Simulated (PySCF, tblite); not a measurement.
# C₆H₁₂BrNSi: geometry, infrared bands and NMR shifts

Aim: predict the infrared bands and NMR shifts of C₆H₁₂BrNSi (`Br[SiH2]/N=C\C1CCCC1`).

Programs: tblite 0.8.0 and PySCF 2.14.0, with density-fitted response routines of our own. Each step states its level of theory. These are calculated values for one molecule in the gas phase, unless marked as measured. Atoms are numbered from 0 throughout.

### 1 The starting structure

21 atoms, charge 0, multiplicity 1; geometry from: force field or distance geometry start.

Bonds of the start (Å): Br0–Si1 2.28, Si1–N2 1.75, N2–C3 1.29, C3–C4 1.51, C4–C5 1.53, C5–C6 1.51, C6–C7 1.51, C7–C8 1.52, C8–C4 1.51, Si1–H9 1.48, Si1–H10 1.47, C3–H11 1.09, C4–H12 1.10, C5–H13 1.12, C5–H14 1.12, C6–H15 1.08, C6–H16 1.13, C7–H17 1.13, C7–H18 1.09, C8–H19 1.09, C8–H20 1.12.

### 2 Geometry optimisation with GFN2-xTB

What the job is given:

```
{"job": {"kind": "relax", "xc": "GFN2-xTB", "basis": "xTB"}, "charge": 0, "multiplicity": 1}
Br     3.761100    -0.605500     1.205700
Si     2.950600     1.109700    -0.063700
N      1.897400     0.525300    -1.332600
C      0.745100     0.006100    -1.098100
C      0.259800    -0.158900     0.320700
C     -0.814100     0.885700     0.621500
C     -2.125700     0.277200     0.184000
C     -1.785800    -1.114900    -0.298200
C     -0.550400    -1.416300     0.528900
H      4.127700     1.722600    -0.724400
H      2.352900     2.168600     0.762000
H      0.127600    -0.342000    -1.929800
H      1.052200    -0.121600     1.076600
H     -0.829600     1.047400     1.731000
H     -0.646900     1.837100     0.055700
H     -2.623100     0.849200    -0.589600
H     -2.785500     0.132600     1.086600
H     -2.610800    -1.850700    -0.047800
H     -1.633000    -1.198500    -1.371900
H     -0.024000    -2.313700     0.213900
H     -0.854200    -1.422400     1.610000
```

Command:

```
> OMP_NUM_THREADS=1 python probes_run.py task.json out
```

The driver reads the jobs from task.json and runs them one after another.

Standard output:

```text
step      E/eV     max force
  0    -755.05124    2.180
  1    -755.24291    1.641
  2    -755.32426    0.844
  3    -755.40028    0.611
  4    -755.47249    0.609
  5    -755.49101    0.452
  6    -755.52295    0.396
  7    -755.54115    0.393
  8    -755.55901    0.293
  9    -755.57208    0.272
 10    -755.58652    0.296
 11    -755.60103    0.376
 12    -755.61725    0.359
 13    -755.63360    0.258
 14    -755.64837    0.262
 15    -755.66021    0.252
 16    -755.67023    0.225
 17    -755.67914    0.236
 18    -755.68751    0.235
 19    -755.69611    0.196
 20    -755.70340    0.157
 21    -755.70774    0.140
 22    -755.70995    0.098
 23    -755.71132    0.077
 24    -755.71242    0.073
 25    -755.71329    0.070
 26    -755.71390    0.059
 27    -755.71436    0.063
 28    -755.71475    0.049
 29    -755.71506    0.040
 30    -755.71531    0.040
 31    -755.71553    0.034
 32    -755.71577    0.029
 33    -755.71599    0.038
 34    -755.71618    0.033
 35    -755.71634    0.025
 36    -755.71651    0.028
 37    -755.71667    0.029
 38    -755.71682    0.026
 39    -755.71694    0.030
 40    -755.71708    0.030
 41    -755.71724    0.028
 42    -755.71743    0.031
 43    -755.71761    0.028
 44    -755.71778    0.026
 45    -755.71792    0.024
 46    -755.71806    0.027
 47    -755.71819    0.029
 48    -755.71833    0.026
 49    -755.71849    0.036
 50    -755.71869    0.042
 51    -755.71891    0.038
 52    -755.71916    0.043
 53    -755.71943    0.039
 54    -755.71969    0.031
 55    -755.71992    0.035
 56    -755.72012    0.027
 57    -755.72034    0.035
 58    -755.72057    0.035
 59    -755.72078    0.027
 60    -755.72093    0.027
 61    -755.72104    0.027
 62    -755.72116    0.026
 63    -755.72132    0.027
 64    -755.72151    0.028
 65    -755.72173    0.029
 66    -755.72197    0.035
 67    -755.72223    0.036
 68    -755.72248    0.033
 69    -755.72267    0.026
 70    -755.72282    0.024
 71    -755.72298    0.031
 72    -755.72321    0.043
 73    -755.72352    0.052
 74    -755.72392    0.050
 75    -755.72440    0.058
 76    -755.72510    0.066
 77    -755.72585    0.110
 78    -755.72718    0.091
 79    -755.72870    0.080
 80    -755.73144    0.133
 81    -755.73234    0.088
 82    -755.73415    0.105
 83    -755.73646    0.091
 84    -755.73752    0.099
 85    -755.73864    0.084
 86    -755.73997    0.085
 87    -755.74109    0.067
 88    -755.74239    0.073
 89    -755.74360    0.085
 90    -755.74462    0.077
 91    -755.74558    0.067
 92    -755.74651    0.054
 93    -755.74734    0.075
 94    -755.74860    0.103
 95    -755.75071    0.117
 96    -755.75300    0.118
 97    -755.75414    0.206
 98    -755.75695    0.112
 99    -755.75850    0.074
100    -755.76012    0.094
101    -755.76160    0.088
102    -755.76328    0.078
103    -755.76495    0.060
104    -755.76596    0.082
105    -755.76692    0.085
106    -755.76745    0.066
107    -755.76802    0.044
108    -755.76847    0.049
109    -755.76886    0.060
110    -755.76914    0.047
111    -755.76934    0.034
112    -755.76958    0.040
113    -755.76985    0.034
114    -755.77027    0.047
115    -755.77069    0.047
116    -755.77120    0.049
117    -755.77176    0.056
118    -755.77208    0.043
119    -755.77219    0.056
120    -755.77250    0.034
121    -755.77263    0.028
122    -755.77277    0.022
123    -755.77299    0.029
124    -755.77310    0.027
125    -755.77325    0.021
126    -755.77336    0.019
127    -755.77346    0.020
128    -755.77356    0.024
129    -755.77366    0.036
130    -755.77384    0.028
131    -755.77412    0.024
132    -755.77434    0.028
133    -755.77447    0.019
134    -755.77458    0.023
135    -755.77468    0.024
136    -755.77478    0.025
137    -755.77491    0.021
138    -755.77510    0.020
139    -755.77519    0.018
140    -755.77527    0.016
141    -755.77531    0.014
142    -755.77535    0.013
143    -755.77539    0.012
144    -755.77544    0.012
145    -755.77547    0.011
146    -755.77549    0.013
147    -755.77552    0.017
148    -755.77558    0.020
149    -755.77566    0.020
150    -755.77577    0.021
151    -755.77589    0.022
152    -755.77602    0.025
153    -755.77618    0.032
154    -755.77639    0.033
155    -755.77662    0.033
156    -755.77677    0.052
157    -755.77696    0.036
158    -755.77714    0.028
159    -755.77752    0.037
160    -755.77790    0.058
161    -755.77847    0.069
162    -755.77900    0.065
163    -755.77956    0.041
164    -755.77957    0.091
165    -755.78028    0.048
166    -755.77973    0.108
167    -755.78067    0.025
168    -755.78087    0.026
169    -755.78130    0.056
170    -755.78156    0.041
171    -755.78186    0.033
172    -755.78223    0.032
173    -755.78238    0.027
174    -755.78264    0.038
175    -755.78280    0.024
176    -755.78292    0.029
177    -755.78300    0.025
178    -755.78307    0.022
179    -755.78314    0.017
180    -755.78321    0.017
181    -755.78328    0.012
182    -755.78334    0.015
183    -755.78337    0.019
184    -755.78341    0.018
185    -755.78346    0.018
186    -755.78352    0.019
187    -755.78358    0.017
188    -755.78364    0.013
189    -755.78367    0.011
190    -755.78370    0.010
191    -755.78372    0.011
192    -755.78373    0.010
193    -755.78374    0.010
```

Step by step: (not every step is listed)

| step | energy from step 0 (eV) | largest force (eV/Å) |
| --- | --- | --- |
| 0 | 0.0000 | 2.1798 |
| 1 | -0.1917 | 1.6410 |
| 2 | -0.2730 | 0.8441 |
| 3 | -0.3490 | 0.6106 |
| 4 | -0.4212 | 0.6092 |
| 5 | -0.4398 | 0.4525 |
| 6 | -0.4717 | 0.3960 |
| 7 | -0.4899 | 0.3929 |
| 8 | -0.5078 | 0.2928 |
| 26 | -0.6627 | 0.0589 |
| 44 | -0.6665 | 0.0257 |
| 62 | -0.6699 | 0.0257 |
| 80 | -0.6802 | 0.1331 |
| 98 | -0.7057 | 0.1118 |
| 116 | -0.7200 | 0.0485 |
| 134 | -0.7233 | 0.0226 |
| 152 | -0.7248 | 0.0254 |
| 170 | -0.7303 | 0.0408 |
| 188 | -0.7324 | 0.0127 |
| 189 | -0.7324 | 0.0114 |
| 190 | -0.7325 | 0.0103 |
| 191 | -0.7325 | 0.0107 |
| 192 | -0.7325 | 0.0102 |
| 193 | -0.7325 | 0.0096 |

Close pairs (by a distance rule), those that changed most:

| bond | before (Å) | after (Å) | change (Å) |
| --- | --- | --- | --- |
| Br0–Si1 | 2.283 | 2.220 | -0.063 |
| Si1–N2 | 1.750 | 1.703 | -0.046 |
| C7–H17 | 1.133 | 1.089 | -0.045 |
| C6–H16 | 1.127 | 1.091 | -0.036 |
| C4–C8 | 1.510 | 1.545 | +0.035 |
| N2–C3 | 1.285 | 1.250 | -0.035 |
| C8–H20 | 1.123 | 1.090 | -0.033 |
| C5–H13 | 1.121 | 1.089 | -0.033 |

The next job starts from the end point, and lists it.

### 3 Harmonic vibrations with GFN2-xTB

What the job is given:

```
{"job": {"kind": "ir", "xc": "GFN2-xTB", "basis": "xTB"}, "charge": 0, "multiplicity": 1}
Br     4.954432    -0.494649     0.260961
Si     3.324417     1.012056     0.293814
N      2.211497     0.382948    -0.832033
C      1.018112     0.009509    -0.841338
C      0.050488     0.004362     0.293295
C     -1.095792     1.002231     0.007377
C     -2.381706     0.242314     0.330301
C     -2.051883    -1.187053    -0.084982
C     -0.625813    -1.378247     0.429988
H      3.831229     2.226452    -0.317196
H      3.010917     1.162760     1.711376
H      0.616462    -0.351311    -1.791184
H      0.578134     0.272038     1.211755
H     -0.988311     1.913815     0.592988
H     -1.087880     1.279899    -1.049012
H     -3.243221     0.649042    -0.196534
H     -2.581843     0.280354     1.402181
H     -2.741453    -1.918555     0.333218
H     -2.076751    -1.272614    -1.172689
H     -0.085723    -2.147937    -0.121977
H     -0.644231    -1.670471     1.480262
```

Standard output:

```text
mode    cm-1     km/mol
  1      10.0      1.79
  2      26.1      2.67
  3      31.6      0.69
  4      93.8      3.30
  5     118.1      3.13
  6     214.6      6.08
  7     260.0      2.95
  8     331.3      3.09
  9     395.8      0.03
 10     417.3     13.20
 11     465.7     27.43
 12     529.0    111.92
 13     560.4     13.57
 14     599.3     16.10
 15     668.8     14.38
 16     737.6    383.32
 17     784.7    196.72
 18     810.0    248.72
 19     839.6     18.86
 20     863.5     14.47
 21     884.6      9.25
 22     895.0     20.75
 23     962.4      0.60
 24     978.4      1.12
 25     992.4      3.15
 26    1041.7     12.46
 27    1062.7      6.55
 28    1098.7      0.84
 29    1107.4      2.95
 30    1163.1      0.14
 31    1176.4      7.84
 32    1205.1      2.87
 33    1224.2      0.73
 34    1264.4      1.16
 35    1265.9      0.34
 36    1295.7      0.22
 37    1315.7      3.43
 38    1317.4      0.21
 39    1322.7      1.05
 40    1350.0     10.32
 41    1484.2      0.32
 42    1485.1      0.46
 43    1490.8      1.50
 44    1503.3      0.38
 45    1776.2    439.75
 46    2276.0    259.44
 47    2370.4    207.18
 48    2920.2     37.61
 49    2961.8     24.81
 50    2970.3     25.58
 51    2978.6      0.98
 52    2988.0      2.69
 53    2998.0    109.15
 54    3002.9     24.63
 55    3012.2     43.59
 56    3015.0     62.38
 57    3018.4     54.37
```

The strongest bands and the atoms that carry them (share of the mass-weighted mode):

| cm⁻¹ | km/mol | atoms |
| --- | --- | --- |
| 529 | 111.9 | H9 35 %, H10 25 %, Si1 13 %, N2 13 % |
| 738 | 383.3 | H10 52 %, H9 33 % |
| 785 | 196.7 | H10 42 %, H9 35 % |
| 810 | 248.7 | Si1 29 %, C3 15 %, H9 14 %, H10 11 % |
| 1776 | 439.8 | C3 51 %, N2 48 % |
| 2276 | 259.4 | H10 95 % |
| 2370 | 207.2 | H9 95 % |
| 2998 | 109.2 | H16 28 %, H18 27 %, H19 23 % |

### 4 Nuclear shieldings: PBE0/pcSseg-1

The job, as its differences from that of step 3:

```diff
@@ -1,2 +1,2 @@
-{"job": {"kind": "ir", "xc": "GFN2-xTB", "basis": "xTB"}, "charge": 0, "multiplicity": 1}
+{"job": {"kind": "nmr", "xc": "PBE0", "basis": "pcSseg-1"}, "charge": 0, "multiplicity": 1}
 Br     4.954432    -0.494649     0.260961
```

Level: GIAO PBE0/pcSseg-1 NMR shielding, non-relativistic, gas phase.

Standard output:

```text
coarse grid: 79608 points
cycle   1  E = -3153.1430430075  dE = -8.988e-02  |g| = 8.311e-01  |ddm| = 4.181e+00
cycle   2  E = -3153.0905516222  dE =  5.249e-02  |g| = 7.811e-01  |ddm| = 1.174e+00
cycle   3  E = -3153.1945866568  dE = -1.040e-01  |g| = 3.134e-01  |ddm| = 8.982e-01
cycle   4  E = -3153.2134658577  dE = -1.888e-02  |g| = 8.082e-02  |ddm| = 2.701e-01
cycle   5  E = -3153.2149331867  dE = -1.467e-03  |g| = 1.972e-02  |ddm| = 9.295e-02
cycle   6  E = -3153.2150160668  dE = -8.288e-05  |g| = 2.484e-03  |ddm| = 1.894e-02
cycle   7  E = -3153.2150169221  dE = -8.552e-07  |g| = 8.269e-04  |ddm| = 2.931e-03
final grid: 167704 points
cycle   8  E = -3153.2150375570  dE = -3.931e-08  |g| = 9.702e-04  |ddm| = 3.246e-03
cycle   9  E = -3153.2150373452  dE =  2.118e-07  |g| = 1.359e-03  |ddm| = 2.047e-03
cycle  10  E = -3153.2150377845  dE = -4.393e-07  |g| = 2.519e-04  |ddm| = 1.202e-03
cycle  11  E = -3153.2150377975  dE = -1.305e-08  |g| = 2.919e-05  |ddm| = 2.164e-04
cycle  12  E = -3153.2150377977  dE = -1.837e-10  |g| = 6.836e-06  |ddm| = 3.782e-05
converged SCF energy = -3153.2150377977

GIAO shielding tensors (ppm)
atom      isotropic    diamagn.    paramagn.     s11        s22        s33       span
  0 Br    2670.581    3124.246    -453.665   2351.994   2784.504   2875.246    523.253
  1 Si     384.072     878.163    -494.091    347.935    383.764    420.516     72.582
  2 N      -85.321     327.089    -412.410   -368.620   -122.740    235.397    604.017
  3 C        0.585     253.319    -252.734   -102.271     -5.094    109.118    211.389
  4 C      136.626     250.853    -114.227    120.097    138.993    150.789     30.692
  5 C      154.402     247.820     -93.418    122.816    163.300    177.089     54.273
  6 C      155.093     249.501     -94.408    128.638    165.370    171.272     42.635
  7 C      155.718     249.098     -93.381    129.914    164.990    172.248     42.334
  8 C      154.460     247.973     -93.513    124.507    162.091    176.782     52.275
  9 H       26.068      27.811      -1.743     21.927     24.325     31.952     10.025
 10 H       25.506      29.221      -3.715     20.991     24.845     30.683      9.691
 11 H       23.410      31.057      -7.646     20.456     21.824     27.951      7.496
 12 H       29.179      35.264      -6.085     25.955     26.475     35.106      9.151
 13 H       29.705      31.317      -1.612     24.371     28.452     36.292     11.921
 14 H       30.268      31.697      -1.429     25.429     29.190     36.186     10.756
 15 H       29.796      29.182       0.614     24.988     26.897     37.503     12.514
 16 H       30.267      30.576      -0.309     25.742     27.770     37.290     11.548
 17 H       29.851      29.111       0.740     24.941     26.968     37.644     12.703
 18 H       30.216      30.806      -0.590     25.849     27.991     36.808     10.959
 19 H       29.882      31.287      -1.404     25.111     28.586     35.951     10.840
 20 H       29.873      31.570      -1.697     24.326     28.732     36.560     12.234
```

Run time: 2.2 min. Hardware: 1 thread of Arm Neoverse N1, shared host; peak memory 1.1 GiB.

Shifts follow as δ = σ(reference) − σ, with reference shieldings (ppm) from runs at the same level and on the same kind of geometry: ¹H TMS 31.72, ¹³C TMS 186.9, ²⁹Si TMS 349.2, ¹⁵N NH3 267.7, ⁷⁹Br HBr 2622. The references are single molecules in the gas phase, so shifts against H2O, NH3, PH3, H3PO4 or CFCl3 are not on the usual liquid scales and can be off by tens of ppm. Atoms listed in one row are averaged.

| atoms | environment | σ (ppm) | δ (ppm) | δ scaled to CDCl3 |
| --- | --- | --- | --- | --- |
| C3 | C=N carbon | 0.6 | 186.3 | 180.0 |
| C4 | sp3 CH in a ring | 136.6 | 50.3 | 47.2 |
| C5, C8 | sp3 CH2 in a ring | 154.4 | 32.5 | 29.8 |
| C6, C7 | sp3 CH2 in a ring | 155.4 | 31.5 | 28.8 |
| H11 | hydrogen on a C=N carbon | 23.41 | 8.31 | 7.94 |
| H9, H10 | hydrogen on a silicon bonded to Br, N | 25.79 | 5.93 | – |
| H12 | hydrogen on an sp3 CH in a ring | 29.18 | 2.54 | 2.50 |
| H13, H20 | hydrogen on an sp3 CH2 in a ring | 29.79 | 1.93 | 1.92 |
| H15, H18 | hydrogen on an sp3 CH2 in a ring | 30.01 | 1.71 | 1.72 |
| H16, H17 | hydrogen on an sp3 CH2 in a ring | 30.06 | 1.66 | 1.67 |
| H14, H19 | hydrogen on an sp3 CH2 in a ring | 30.08 | 1.64 | 1.65 |
| Br0 | bromine bonded to Si | 2671 | -49 | – |
| Si1 | silicon bonded to Br, N, 2 H | 384.1 | -34.9 | – |
| N2 | imine nitrogen | -85.3 | 353.0 | – |

The scaled column applies a straight-line fit of computed shieldings to shifts measured in CDCl3, with any fitted terms for Cl, Br or S neighbours (root-mean-square error 0.16 ppm for H, 1.9 ppm for C).

Charges from the same density, by scheme (e):

| atoms | Mulliken | IAO | Hirshfeld | ESP fit |
| --- | --- | --- | --- | --- |
| Br0 | -0.38 | -0.28 | -0.14 | -0.15 |
| Si1 | 0.79 | 0.85 | 0.35 | 0.21 |
| N2 | -0.56 | -0.56 | -0.25 | -0.53 |
| C3 | 0.26 | 0.10 | 0.08 | 0.25 |
| C4 | -0.38 | -0.15 | -0.03 | 0.47 |
| C5, C8 | -0.16 | -0.26 | -0.06 | -0.20 |
| C6, C7 | -0.22 | -0.26 | -0.07 | -0.10 |

Mayer bond orders: Br0–Si1 0.93, Si1–N2 1.04, N2–C3 1.88, C3–C4 0.98, C4–C5 0.97, C5–C6 1.03, C6–C7 1.03, C7–C8 1.02, C8–C4 1.00.

Ring of atoms C4, C5, C6, C7, C8: NICS(0) -5.4, NICS(1) -3.9, NICS(1)zz -4.3 ppm (means of both faces).

The fields below are evaluated on a grid from the run's orbitals.

Frontier orbitals at PBE0/pcSseg-1, with the share of their density that lies nearest to each atom:

| orbital | energy (eV) | lies on |
| --- | --- | --- |
| HOMO | -7.03 | N2 60 %; C4 9 %; H10, H11 about 8 % each |
| LUMO | -0.93 | C3 34 %; N2 23 %; Si1 9 % |

ELF in a plane through or near 8 of the atoms.

Ten even steps from '0' (0.00) to '9' (1.00):
```
0000000000000000000000000000
0000000000000000000000000000
0000000000000000000000000000
0000000000000265000000000000
0000022000000799300000000000
0000699500000899501661000000
0001899720000599535993000000
0000699522000362854983000000
0000175304202586825751000000
0000130436305136265410000000
0035575116316236366520000000
0258768623213595841984000000
0368243610100362676998100000
0258473720000598535997000000
0147427830000899501892000000
0014677620000799300000000000
0001344300000154000000000000
0000111000000000000000000000
0000000000000000000000000000
0000000000000000000000000000
```
The map spans 14.7 Å across and 9.4 Å up, centred on the molecule. Atoms in the plane (x, y in Å): Br0 (-4.7, -1.6), Si1 (-3.5, 0.3), C4 (-0.1, 0.0), C5 (0.9, 1.2), C6 (2.3, 0.8), C8 (0.9, -1.2), H13 (0.5, 2.1), H17 (3.1, -1.3).

On the surface of density 0.002 e/bohr³ the electrostatic potential runs from -1.38 V near N2 to 1.04 V near H10.

### 5 Results

```
                                                               quantity                                         value
                              strongest single infrared mode (GFN2-xTB)                         1776 cm⁻¹, 440 km/mol
                                           zero-point energy (GFN2-xTB)                                105.7 kcal/mol
¹³C shifts against TMS (PBE0/pcSseg-1, means over atoms taken as alike)                   186.3, 50.3, 32.5, 31.5 ppm
 ¹H shifts against TMS (PBE0/pcSseg-1, means over atoms taken as alike)  8.31, 5.93, 2.54, 1.93, 1.71, 1.66, 1.64 ppm
                                ⁷⁹Br shifts against HBr (PBE0/pcSseg-1)                                       -49 ppm
                                ²⁹Si shifts against TMS (PBE0/pcSseg-1)                                     -34.9 ppm
                                 ¹⁵N shifts against NH3 (PBE0/pcSseg-1)                                     353.0 ppm
                                  surface potential, least and greatest                            -1.38 V and 1.04 V
```

In words: The optimisation took 193 steps and gained 0.732 eV; among the close pairs (by a distance rule), Br0–Si1 changed most, from 2.283 to 2.220 Å. No mode is imaginary among the 57: a minimum at this level. The strongest single mode, at 1776 cm⁻¹, moves mainly C3 and N2. GFN2-xTB is a fitted tight-binding method: band positions and strengths are rough. Its intensities can rank the bands wrongly. At PBE0/pcSseg-1: The largest span, 604 ppm, is at N2, where the paramagnetic term is -412 ppm. By nearest atom (PBE0/pcSseg-1), the HOMO sits on N2 60 %; C4 9 % and the LUMO on C3 34 %; N2 23 %. Spin-orbit coupling is left out, which matters for shieldings and couplings at and beside the heavy atoms.
